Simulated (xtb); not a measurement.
# GFN0-xTB run of Cd2H2Cl2 ((HCd-mu-Cl)2)

Aim: the vertical singlet–triplet gap of Cd2H2Cl2 ((HCd-mu-Cl)2) at GFN0-xTB, from 2 runs. 

The calculation is run with xtb 6.7.1.

4 further runs of the same task are left out: 1 that didn't finish, 3 set aside as unsound or not needed.

**1. The molecule**

Cd2H2Cl2 has 6 atoms, charge 0, and is taken as a singlet. The shape comes from GFN2-xTB, which is rough for such elements, and wasn't checked as a minimum.

Bond lengths: Cd1–Cl3 2.482 Å, Cl3–Cd4 2.482 Å, Cd1–Cl6 2.482 Å, Cd4–Cl6 2.482 Å, Cd1–H2 1.617 Å, Cd4–H5 1.617 Å. Angles: Cd1–Cl3–Cd4 98.5°, Cl3–Cd1–Cl6 81.5°, Cl3–Cd4–Cl6 81.5°, Cd1–Cl6–Cd4 98.5°, H2–Cd1–Cl3 139.2°, H2–Cd1–Cl6 139.4°, Cl3–Cd4–H5 139.2°, H5–Cd4–Cl6 139.3°.

**2. Energy and forces at GFN0-xTB**

File struc.xyz:

```xyz
6

Cd     1.46620000    -0.25167000     1.15051000
H      2.72941000    -0.47233000     2.13505000
Cl     1.00170000     0.50697000    -1.16697000
Cd    -1.46761000     0.25644000    -1.14752000
H     -2.72587000     0.45801000    -2.14243000
Cl    -1.00384000    -0.49741000     1.17136000
```

Command:

```bash
$ xtb --gfn 0 --grad -P 1 -- struc.xyz > xtb.out
```

Standard output:

```text
* xtb version 6.7.1
[...]
          :  # basis functions                  32          :
[...]
          :  # electrons                        20          :
[...]
 Zeroth order Hamiltonian       ...        0 min,  0.000 sec ( 16.036%)
[...]
         ::                     SUMMARY                     ::
         :::::::::::::::::::::::::::::::::::::::::::::::::::::
         :: total energy             -11.572853279105 Eh    ::
         :: gradient norm              0.024661406074 Eh/a0 ::
         :: HOMO-LUMO gap              6.327825862798 eV    ::
         ::.................................................::
         :: H0 energy                -11.580132580891 Eh    ::
         :: repulsion energy           0.015826127141 Eh    ::
         :: electrostat energy        -0.006569578466 Eh    ::
         :: -> Gsolv                   0.000000000000 Eh    ::
         ::    -> Gsasa                0.000000000000 Eh    ::
         ::    -> Gshift               0.000000000000 Eh    ::
         :: dispersion energy         -0.001977246889 Eh    ::
         :: short-range corr.          0.000000000000 Eh    ::
         :: add. restraining           0.000000000000 Eh    ::
         :: total charge               0.000000000000 e     ::
         :::::::::::::::::::::::::::::::::::::::::::::::::::::
[...]
        10        2.0000           -0.4426009             -12.0438 (HOMO)
        11                         -0.2100576              -5.7160 (LUMO)
[...]
     #   Z          covCN         q      C6AA      α(0)
     1  48          2.449    -0.014   231.621    28.865
     2   1          0.898     0.085     1.929     2.173
     3  17          1.500    -0.071    99.435    15.244
     4  48          2.450    -0.014   231.621    28.865
     5   1          0.898     0.085     1.929     2.173
     6  17          1.500    -0.071    99.435    15.244
[...]
     #   Z sym  total        # sym  WBO       # sym  WBO       # sym  WBO
 ---------------------------------------------------------------------------
     1  48      1.764 --     2      0.825     6      0.462     3      0.462
     2   1      0.923 --     1      0.825
     3  17      1.075 --     4      0.462     1      0.462
     4  48      1.764 --     5      0.825     6      0.462     3      0.462
     5   1      0.922 --     4      0.825
     6  17      1.075 --     1      0.462     4      0.462
 ---------------------------------------------------------------------------
[...]
          | TOTAL ENERGY              -11.572853279105 Eh   |
          | GRADIENT NORM               0.024661406074 Eh/α |
          | HOMO-LUMO GAP               6.327825862798 eV   |
           -------------------------------------------------
[...]
```

Standard error:

```text
normal termination of xtb
```

It took 0.022 s on 1 thread of Arm Neoverse V1, shared host.

**3. The triplet: the energy at GFN0-xTB**

File geo.gen:

```
6 C
 Cd H Cl
   1  1      1.46620000     -0.25167000      1.15051000
   2  2      2.72941000     -0.47233000      2.13505000
   3  3      1.00170000      0.50697000     -1.16697000
   4  1     -1.46761000      0.25644000     -1.14752000
   5  2     -2.72587000      0.45801000     -2.14243000
   6  3     -1.00384000     -0.49741000      1.17136000
```

Command:

```bash
$ xtb geo.gen --wbo --json --uhf 2 --gfn 0 --parallel 1 > geo.out 2> xtb.err
```

Standard output:

```text
* xtb version 6.7.1
[...]
          :  # basis functions                  32          :
[...]
          :  # electrons                        20          :
[...]
 Zeroth order Hamiltonian       ...        0 min,  0.000 sec ( 16.139%)
[...]
         ::                     SUMMARY                     ::
         :::::::::::::::::::::::::::::::::::::::::::::::::::::
         :: total energy             -11.340359873440 Eh    ::
         :: gradient norm              0.060092785727 Eh/a0 ::
         :: HOMO-LUMO gap              0.204598670318 eV    ::
         ::.................................................::
         :: H0 energy                -11.347639175227 Eh    ::
         :: repulsion energy           0.015826127141 Eh    ::
         :: electrostat energy        -0.006569578466 Eh    ::
         :: -> Gsolv                   0.000000000000 Eh    ::
         ::    -> Gsasa                0.000000000000 Eh    ::
         ::    -> Gshift               0.000000000000 Eh    ::
         :: dispersion energy         -0.001977246889 Eh    ::
         :: short-range corr.          0.000000000000 Eh    ::
         :: add. restraining           0.000000000000 Eh    ::
         :: total charge               0.000000000000 e     ::
         :::::::::::::::::::::::::::::::::::::::::::::::::::::
[...]
        11        0.9812           -0.2100576              -5.7160 (HOMO)
        12        0.0188           -0.2025387              -5.5114 (LUMO)
[...]
     #   Z          covCN         q      C6AA      α(0)
     1  48          2.449    -0.014   231.621    28.865
     2   1          0.898     0.085     1.929     2.173
     3  17          1.500    -0.071    99.435    15.244
     4  48          2.450    -0.014   231.621    28.865
     5   1          0.898     0.085     1.929     2.173
     6  17          1.500    -0.071    99.435    15.244
[...]
     #   Z sym  total        # sym  WBO       # sym  WBO       # sym  WBO
 ---------------------------------------------------------------------------
     1  48      1.691 --     2      0.737     6      0.428     3      0.428
     2   1      0.846 --     1      0.737
     3  17      1.352 --     4      0.428     1      0.428     6      0.387
     4  48      1.692 --     5      0.737     6      0.428     3      0.428
     5   1      0.846 --     4      0.737
     6  17      1.352 --     4      0.428     1      0.428     3      0.387
 ---------------------------------------------------------------------------
[...]
          | TOTAL ENERGY              -11.340359873440 Eh   |
          | GRADIENT NORM               0.060092785727 Eh/α |
          | HOMO-LUMO GAP               0.204598670318 eV   |
           -------------------------------------------------
[...]
```

Standard error:

```text
normal termination of xtb
```

Wall time 0.022 s (1 thread of Arm Neoverse V1, shared host).

**4. Summary of results**

At GFN0-xTB:

| quantity | value |
| --- | --- |
| singlet: total energy | -11.57285 Eh |
| singlet: dipole moment | 0.05 D |
| singlet: HOMO energy | -12.04 eV |
| singlet: LUMO energy | -5.72 eV |
| singlet: HOMO–LUMO gap | 6.33 eV |
| singlet: dispersion energy | -5.19 kJ/mol |
| singlet: largest force on an atom | 0.829 eV/Å |
| singlet: mean polarisability (D4 model) | 92.6 bohr³ |
| triplet: total energy | -11.34036 Eh |
| triplet: dipole moment | 0.06 D |
| triplet: HOMO energy (partly filled) | -5.72 eV |
| triplet: LUMO energy | -5.51 eV |
| triplet: dispersion energy | -5.19 kJ/mol |
| triplet: mean polarisability (D4 model) | 92.6 bohr³ |
| vertical energy of the triplet above the singlet | 6.326 eV |

What this shows: The method runs without spin polarisation, so open shells lack the exchange term that lowers high spin: such gaps come out too high and can have the wrong sign. The largest force (singlet) is 0.83 eV/Å: the shape isn't a stationary point for this species at this level. At this shape the triplet lies 6.33 eV (146 kcal/mol) above the singlet.
